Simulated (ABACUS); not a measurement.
# ZrB (Fm-3m) in ABACUS: further runs

One crystal, ZrB, is run at these levels: PBE; tasks: equation of state.

Everything below comes from runs of ABACUS 3.10.1. Logs are shortened: lines on timing, memory, paths and dates and some standing lists are left out, and cuts for length are marked.

### Step 1. The crystal as given

Symmetry: Fm-3m, No. 225, cubic system. The conventional cell has a = 4.650 Å, b = 4.650 Å, c = 4.650 Å, α = 90.00°, β = 90.00°, γ = 90.00°. Around Zr (site symmetry m-3m) lie 6 B at 2.33 Å. Around B (site symmetry m-3m) lie 6 Zr at 2.33 Å.

### Step 2. Equation of state, PBE, 11.81 Å³/atom (volume scaled by 0.94)

Contents of INPUT:

```
INPUT_PARAMETERS
suffix              ZrB
calculation         scf
basis_type          lcao
pseudo_dir          ./
orbital_dir         ./
symmetry            1
dft_functional      pbe
ecutwfc             100
pseudo_rcut         10
nspin               1
nbands              12
ks_solver           genelpa
smearing_method     fd
smearing_sigma      0.00367493
scf_thr             1e-07
scf_nmax            100
mixing_type         broyden
mixing_beta         0.7
cal_force           1
cal_stress          1
out_mul             1
```

Contents of STRU:

```
ATOMIC_SPECIES
Zr 91.2240 Zr.upf
B 10.8100 B.upf

NUMERICAL_ORBITAL
Zr_confined-atom_8au_3s2p2d1f.orb
B_confined-atom_7au_2s2p1d.orb

LATTICE_CONSTANT
1.8897261246

LATTICE_VECTORS
0.0000000000 2.2775377028 2.2775377028
2.2775377028 0.0000000000 2.2775377028
2.2775377028 2.2775377028 0.0000000000

ATOMIC_POSITIONS
Direct

Zr
0.0
1
0.0000000000 0.0000000000 0.0000000000 1 1 1

B
0.0
1
0.5000000000 0.5000000000 0.5000000000 1 1 1
```

Contents of KPT:

```
K_POINTS
0
Gamma
10 10 10 0 0 0
```

Potentials or basis: PseudoDojo NC SR 0.4.1 PBE standard, DZP LCAO (the cutoffs set its grid).

Command:

```
$ OMP_NUM_THREADS=1 mpirun -np 4 abacus > log
```

running log:

```text
ABACUS v3.10.1

               Atomic-orbital Based Ab-initio Computation at UStc

 ------------------------------------------------------------------------------------

 READING GENERAL INFORMATION
                           global_out_dir = OUT.ZrB/
                           global_in_card = INPUT
                               pseudo_dir = ./
[... 8 lines left out ...]

 READING ATOM TYPE 1
                               atom label = Zr
                      L=0, number of zeta = 3
                      L=1, number of zeta = 2
                      L=2, number of zeta = 2
                      L=3, number of zeta = 1
             number of atom for this type = 1

 READING ATOM TYPE 2
                               atom label = B
                      L=0, number of zeta = 2
                      L=1, number of zeta = 2
                      L=2, number of zeta = 1
             number of atom for this type = 1

                        TOTAL ATOM NUMBER = 2
DIRECT COORDINATES
    atom                   x                   y                   z     mag                  vx                  vy                  vz
taud_Zr1            0.0000000000        0.0000000000        0.0000000000  0.0000        0.0000000000        0.0000000000        0.0000000000
taud_B1            0.5000000000        0.5000000000        0.5000000000  0.0000        0.0000000000        0.0000000000        0.0000000000

                          Volume (Bohr^3) = 159.45
                             Volume (A^3) = 23.628

 Lattice vectors: (Cartesian coordinate: in unit of a_0)
                   +0            +2.27754            +2.27754
             +2.27754                  +0            +2.27754
             +2.27754            +2.27754                  +0
 Reciprocal vectors: (Cartesian coordinate: in unit of 2 pi/a_0)
            -0.219535           +0.219535           +0.219535
            +0.219535           -0.219535           +0.219535
            +0.219535           +0.219535           -0.219535
 The esolver type has been set to : ksdft_lcao

                PAO radial cut off (Bohr) = 10

 Read in pseudopotential file is Zr.upf
                     pseudopotential type = NC
          exchange-correlation functional = PBE
                 nonlocal core correction = 1
                        valence electrons = 12
                                     lmax = 2
                           number of zeta = 4
                     number of projectors = 6
                           L of projector = 0
[... 5 lines left out ...]
                PAO radial cut off (Bohr) = 10

 Read in pseudopotential file is B.upf
                     pseudopotential type = NC
          exchange-correlation functional = PBE
                 nonlocal core correction = 1
                        valence electrons = 3
                                     lmax = 1
                           number of zeta = 2
                     number of projectors = 4
                           L of projector = 0
                           L of projector = 0
                           L of projector = 1
                           L of projector = 1
     initial pseudo atomic orbital number = 14

 SETUP THE ELECTRONS NUMBER
            electron number of element Zr = 12
      total electron number of element Zr = 12
             electron number of element B = 3
       total electron number of element B = 3
            AUTOSET number of electrons:  = 15
                           occupied bands = 8
                                   NLOCAL = 39
                                   NBANDS = 12
                                   NBANDS = 12
                                   NLOCAL = 39

%%%%%%%%%%%%%%%%%%%%%%%%%%%%%%%%%%%%%%%%%%%%%%%%%%%%%%%%%%%%%%%%%%%%%%%%%%%%%%%%%%%%%%%%%%%%%%%%%%%%%%%%%%
 Warning: the number of valence electrons in pseudopotential > 4 for Zr: [Kr] 4d2 5s2
 Pseudopotentials with additional electrons can yield (more) accurate outcomes, but may be less efficient.
 If you're confident that your chosen pseudopotential is appropriate, you can safely ignore this warning.
%%%%%%%%%%%%%%%%%%%%%%%%%%%%%%%%%%%%%%%%%%%%%%%%%%%%%%%%%%%%%%%%%%%%%%%%%%%%%%%%%%%%%%%%%%%%%%%%%%%%%%%%%%

 SETUP THE PLANE WAVE BASIS
 energy cutoff for charge/potential (unit:Ry) = 400
            fft grid for charge/potential = [ 40, 40, 40 ]
                        fft grid division = [ 5, 5, 5 ]
[... 59 lines left out ...]
                                   nkstot = 1000
                       right hand lattice = 1
(for reciprocal lattice: )
[... 8 lines left out ...]
                       right hand lattice = 1
                        ROTATION MATRICES = 48
                               nkstot_ibz = 47
K-POINTS REDUCTION ACCORDING TO SYMMETRY
     IBZ    DIRECT_X    DIRECT_Y    DIRECT_Z  WEIGHT  ibz2bz
       1  0.00000000  0.00000000  0.00000000  0.0010       0
       2  0.10000000  0.10000000  0.10000000  0.0080       1
       3  0.20000000  0.20000000  0.20000000  0.0080       2
       4  0.30000000  0.30000000  0.30000000  0.0080       3
       5  0.40000000  0.40000000  0.40000000  0.0080       4
       6  0.50000000  0.50000000  0.50000000  0.0040       5
[... 22 lines left out ...]
      29  0.50000000  0.50000000  0.10000000  0.0240      45
      30 -0.20000000  0.40000000  0.40000000  0.0120      46
[... 17 further k points ...]

                               nkstot now = 47
[... K-POINTS DIRECT COORDINATES: 47 rows ...]

           k-point number in this process = 47
       minimum distributed K point number = 47
[... stars of the k points ...]

[... K-POINTS CARTESIAN COORDINATES: 47 rows ...]

[... K-POINTS DIRECT COORDINATES: 47 rows ...]

 SETUP PLANE WAVES FOR WAVE FUNCTIONS
     energy cutoff for wavefunc (unit:Ry) = 100
              fft grid for wave functions = [ 40, 40, 40 ]
                    number of plane waves = 3695
                         number of sticks = 313

 PARALLEL PW FOR WAVE FUNCTIONS
     PROC   COLUMNS(POT)             PW
        1             78            923
        2             78            923
        3             78            924
        4             79            925
 --------------- sum -------------------
        4            313           3695

 SET NONLOCAL PSEUDOPOTENTIAL PROJECTORS
 SET NONLOCAL PSEUDOPOTENTIAL PROJECTORS
 max number of nonlocal projetors among all species is 6

 -------------------------------------------
 SELF-CONSISTENT
 -------------------------------------------

 SETUP SEARCHING RADIUS FOR PROGRAM TO SEARCH ADJACENT ATOMS
                  longest orb rcut (Bohr) = 8
   longest nonlocal projector rcut (Bohr) = 1.58
                     search radius (Bohr) = 19.2
              searching radius is (Bohr)) = 19.2
         searching radius unit is (Bohr)) = 1.89
                         PeriodicBoundary = 1
                        Radius(unit:lat0) = 10.1
                                   glayer = [ 5, 5, 5 ]
                             glayer_minus = [ 4, 4, 4 ]

Find the coordinate range of the input atom(unit:lat0).
                                  min_tau = [ -18.2, -18.2, -18.2 ]
                                  max_tau = [ 20.5, 20.5, 20.5 ]
                                BoxNumber = [ 9, 9, 9 ]

 SETUP EXTENDED REAL SPACE GRID FOR GRID INTEGRATION
                          real space grid = [ 40, 40, 40 ]
                 big cell numbers in grid = [ 8, 8, 8 ]
             meshcell numbers in big cell = [ 5, 5, 5 ]
                        extended fft grid = [ 13, 13, 13 ]
                dimension of extened grid = [ 35, 35, 35 ]
                            UnitCellTotal = 125
              Atom number in sub-FFT-grid = 2
    Local orbitals number in sub-FFT-grid = 39
                                ParaV.nnr = 36724
                                 init_chg = atomic

 LCAO ALGORITHM --------------- ION=   1  ELEC=   1--------------------------------

 Density error is 0.0994300062333
----------------------------------------------------------
     Energy           Rydberg                 eV
----------------------------------------------------------
 E_KohnSham     -107.0512709214      -1456.5072626725
 E_Harris       -108.4267740138      -1475.2219423465
 E_Fermi        1.1366792455         15.4653145373
----------------------------------------------------------
[... 69 lines left out ...]
 Density error is 8.82054400358e-09
----------------------------------------------------------
     Energy           Rydberg                 eV
----------------------------------------------------------
 E_KohnSham     -107.1132255319      -1457.3501983935
 E_KS(sigma->0) -107.1129481529      -1457.3464244578
 E_Harris       -107.1132256300      -1457.3501997281
 E_band         -1.7192213364        -23.3912062982
 E_one_elec     -5.5924421003        -76.0890782995
 E_Hartree      11.8895025966        161.7649816993
 E_xc           -22.8011450747       -310.2254939410
 E_Ewald        -90.6085861954       -1232.7930599809
 E_entropy(-TS) -0.0005547581        -0.0075478715
 E_descf        0.0000000000         0.0000000000
 E_exx          0.0000000000         0.0000000000
 E_Fermi        1.1528863123         15.6858229939
----------------------------------------------------------

 charge density convergence is achieved
 final etot is -1457.3501984 eV
 EFERMI = 15.685822994 eV

 STATE ENERGY(eV) AND OCCUPATIONS    NSPIN == 1
 1/47 kpoint (Cartesian) = 0.0000 0.0000 0.0000 (685 pws)
       1       -30.8536     0.00200000
       2       -8.54084     0.00200000
       3       -8.54084     0.00200000
       4       -8.54084     0.00200000
       5        7.29752     0.00200000
       6        17.6727    1.10381e-20
       7        17.6727    1.10381e-20
       8        17.6727    1.10381e-20
       9        19.6203    1.33709e-37
      10        19.6203    1.33709e-37
      11        19.6723    4.73265e-38
      12        19.6723    4.73265e-38
[... 57 lines left out ...]
 6/47 kpoint (Cartesian) = 0.10977 0.10977 0.10977 (677 pws)
       1       -30.6960     0.00800000
       2       -9.71698     0.00800000
       3       -8.65511     0.00800000
       4       -8.65511     0.00800000
       5        11.3388     0.00800000
       6        12.3851     0.00800000
       7        14.1465     0.00800000
       8        14.1465     0.00800000
       9        21.8648    1.71042e-56
      10        21.8648    1.71042e-56
      11        23.6421    6.25041e-72
      12        24.3217    7.80681e-78

[... levels at 41 further k points ...]

 correction force for each atom along direction 1 is 1.28879e-14
 correction force for each atom along direction 2 is 2.88311e-14
 correction force for each atom along direction 3 is 2.17957e-14
------------------------------------------------------------------------------------------
 TOTAL-FORCE (eV/Angstrom)
------------------------------------------------------------------------------------------
                       Zr1         0.0000000000         0.0000000000         0.0000000000
                        B1         0.0000000000         0.0000000000         0.0000000000
------------------------------------------------------------------------------------------

----------------------------------------------------------------
 TOTAL-STRESS (KBAR)
----------------------------------------------------------------
       549.2369294358        -0.0000000000        -0.0000000000
        -0.0000000000       549.2369294358         0.0000000000
        -0.0000000000         0.0000000000       549.2369294358
----------------------------------------------------------------
 TOTAL-PRESSURE: 549.236929 KBAR

 --------------------------------------------
 !FINAL_ETOT_IS -1457.3501983935393582 eV
 --------------------------------------------
```

It took 7.3 s on 4 MPI ranks of AMD EPYC 7B13 (Zen 3), shared host; peak memory 0.44 GiB.

Results:

```yaml
Free_energy: -1457.3502 eV
Pressure: 54.9 GPa
Band_gap_on_the_k_mesh: none (metal or under the smearing width)
Mulliken_charges: Zr +0.70; B -0.70 e
```

Caveat: the atomic orbitals were generated for these runs and aren't a published set; Mulliken charges move with the basis; the basis of atomic orbitals isn't converged, which shifts pressures, moduli and gaps.

### Step 3. Equation of state, PBE, 12.07 Å³/atom (volume scaled by 0.96)

INPUT is that of step 2.

Edit STRU of step 2 so:

```diff
@@ -12,5 +12,5 @@
 LATTICE_VECTORS
-0.0000000000 2.2775377028 2.2775377028
-2.2775377028 0.0000000000 2.2775377028
-2.2775377028 2.2775377028 0.0000000000
+0.0000000000 2.2935772291 2.2935772291
+2.2935772291 0.0000000000 2.2935772291
+2.2935772291 2.2935772291 0.0000000000
```

KPT is that of step 2.

Potentials or basis: PseudoDojo NC SR 0.4.1 PBE standard, DZP LCAO (the cutoffs set its grid).

Command:

```
$ OMP_NUM_THREADS=1 mpirun -np 4 abacus > log
```

Wall time 8.6 s (4 MPI ranks of AMD EPYC 7B13 (Zen 3), shared host); peak memory 0.44 GiB.

It converged, with:

- Free energy: -1457.5114 eV
- Pressure: 47.9 GPa
- Band gap on the k mesh: none (metal or under the smearing width)
- Mulliken charges: Zr +0.70; B -0.70 e

Caveat: the atomic orbitals were generated for these runs and aren't a published set; Mulliken charges move with the basis; the basis of atomic orbitals isn't converged, which shifts pressures, moduli and gaps.

### Step 4. Equation of state, PBE, 12.32 Å³/atom (volume scaled by 0.98)

INPUT is that of step 3.

Edit STRU of step 3 so:

```diff
@@ -12,5 +12,5 @@
 LATTICE_VECTORS
-0.0000000000 2.2935772291 2.2935772291
-2.2935772291 0.0000000000 2.2935772291
-2.2935772291 2.2935772291 0.0000000000
+0.0000000000 2.3093955030 2.3093955030
+2.3093955030 0.0000000000 2.3093955030
+2.3093955030 2.3093955030 0.0000000000
```

KPT is that of step 3.

Command:

```
$ OMP_NUM_THREADS=1 mpirun -np 4 abacus > log
```

It took 8.5 s on 4 MPI ranks of AMD EPYC 7B13 (Zen 3), shared host; peak memory 0.44 GiB.

It converged, with:

* Free energy: -1457.6514 eV
* Pressure: 41.4 GPa
* Band gap on the k mesh: none (metal or under the smearing width)
* Mulliken charges: Zr +0.69; B -0.69 e

Caveat: the atomic orbitals were generated for these runs and aren't a published set; Mulliken charges move with the basis; the basis of atomic orbitals isn't converged, which shifts pressures, moduli and gaps.

### Step 5. Equation of state, PBE, 12.57 Å³/atom

INPUT is that of step 4.

Edit STRU of step 4 so:

```diff
@@ -12,5 +12,5 @@
 LATTICE_VECTORS
-0.0000000000 2.3093955030 2.3093955030
-2.3093955030 0.0000000000 2.3093955030
-2.3093955030 2.3093955030 0.0000000000
+0.0000000000 2.3250000000 2.3250000000
+2.3250000000 0.0000000000 2.3250000000
+2.3250000000 2.3250000000 0.0000000000
```

KPT is that of step 4.

Command:

```
$ OMP_NUM_THREADS=1 mpirun -np 4 abacus > log
```

It took 8.3 s on 4 MPI ranks of AMD EPYC 7B13 (Zen 3), shared host; peak memory 0.44 GiB.

The run converged. Its results:

| Property | Result |
| --- | --- |
| Free energy | -1457.7718 eV |
| Pressure | 35.5 GPa |
| Band gap on the k mesh | none (metal or under the smearing width) |
| Mulliken charges | Zr +0.67; B -0.67 e |

Caveat: the atomic orbitals were generated for these runs and aren't a published set; Mulliken charges move with the basis; the basis of atomic orbitals isn't converged, which shifts pressures, moduli and gaps.

### Step 6. Equation of state, PBE, 12.82 Å³/atom (volume scaled by 1.02)

INPUT is that of step 5.

Edit STRU of step 5 so:

```diff
@@ -12,5 +12,5 @@
 LATTICE_VECTORS
-0.0000000000 2.3250000000 2.3250000000
-2.3250000000 0.0000000000 2.3250000000
-2.3250000000 2.3250000000 0.0000000000
+0.0000000000 2.3403977997 2.3403977997
+2.3403977997 0.0000000000 2.3403977997
+2.3403977997 2.3403977997 0.0000000000
```

KPT is that of step 5.

Potentials or basis: PseudoDojo NC SR 0.4.1 PBE standard, DZP LCAO (the cutoffs set its grid).

Command:

```
$ OMP_NUM_THREADS=1 mpirun -np 4 abacus > log
```

Run time: 6.5 s. Hardware: 4 MPI ranks of AMD EPYC 7B13 (Zen 3), shared host; peak memory 0.44 GiB.

It converged, with:

| Property | Result |
| --- | --- |
| Free energy | -1457.8744 eV |
| Pressure | 30.0 GPa |
| Band gap on the k mesh | none (metal or under the smearing width) |
| Mulliken charges | Zr +0.66; B -0.66 e |

Caveat: the atomic orbitals were generated for these runs and aren't a published set; Mulliken charges move with the basis; the basis of atomic orbitals isn't converged, which shifts pressures, moduli and gaps.

### Step 7. Equation of state, PBE, 13.07 Å³/atom (volume scaled by 1.04)

INPUT is that of step 6.

Edit STRU of step 6 so:

```diff
@@ -12,5 +12,5 @@
 LATTICE_VECTORS
-0.0000000000 2.3403977997 2.3403977997
-2.3403977997 0.0000000000 2.3403977997
-2.3403977997 2.3403977997 0.0000000000
+0.0000000000 2.3555956139 2.3555956139
+2.3555956139 0.0000000000 2.3555956139
+2.3555956139 2.3555956139 0.0000000000
```

KPT is that of step 6.

Command:

```
$ OMP_NUM_THREADS=1 mpirun -np 4 abacus > log
```

Wall time 9.1 s (4 MPI ranks of AMD EPYC 7B13 (Zen 3), shared host); peak memory 0.44 GiB.

It converged, with:

- Free energy: -1457.9605 eV
- Pressure: 25.0 GPa
- Band gap on the k mesh: none (metal or under the smearing width)
- Mulliken charges: Zr +0.65; B -0.65 e

Caveat: the atomic orbitals were generated for these runs and aren't a published set; Mulliken charges move with the basis; the basis of atomic orbitals isn't converged, which shifts pressures, moduli and gaps.

### Step 8. Equation of state, PBE, 13.32 Å³/atom (volume scaled by 1.06)

INPUT is that of step 7.

Edit STRU of step 7 so:

```diff
@@ -12,5 +12,5 @@
 LATTICE_VECTORS
-0.0000000000 2.3555956139 2.3555956139
-2.3555956139 0.0000000000 2.3555956139
-2.3555956139 2.3555956139 0.0000000000
+0.0000000000 2.3705998121 2.3705998121
+2.3705998121 0.0000000000 2.3705998121
+2.3705998121 2.3705998121 0.0000000000
```

KPT is that of step 7.

Command:

```
$ OMP_NUM_THREADS=1 mpirun -np 4 abacus > log
```

It took 10 s on 4 MPI ranks of AMD EPYC 7B13 (Zen 3), shared host; peak memory 0.44 GiB.

Results (log left out):

| Quantity | Value |
| --- | --- |
| Free energy | -1458.0316 eV |
| Pressure | 20.4 GPa |
| Band gap on the k mesh | none (metal or under the smearing width) |
| Mulliken charges | Zr +0.64; B -0.64 e |

Caveat: the atomic orbitals were generated for these runs and aren't a published set; Mulliken charges move with the basis; the basis of atomic orbitals isn't converged, which shifts pressures, moduli and gaps.

### Step 9. Equation of state, PBE

Potentials or basis: PseudoDojo NC SR 0.4.1 PBE standard, DZP LCAO (the cutoffs set its grid).

No new run: the results of the series are fitted here.

What came out:

| Item | Value |
| --- | --- |
| Equilibrium volume | outside the volumes run |

Energy against volume, from the lowest point:
| volume (Å³/atom) | energy (meV/atom) |
| --- | --- |
| 11.814 | 340.70 |
| 12.065 | 260.12 |
| 12.317 | 190.12 |
| 12.568 | 129.88 |
| 12.819 | 78.60 |
| 13.071 | 35.54 |
| 13.322 | 0.00 |

Caveat: the atomic orbitals were generated for these runs and aren't a published set; the basis of atomic orbitals isn't converged, which shifts pressures, moduli and gaps.
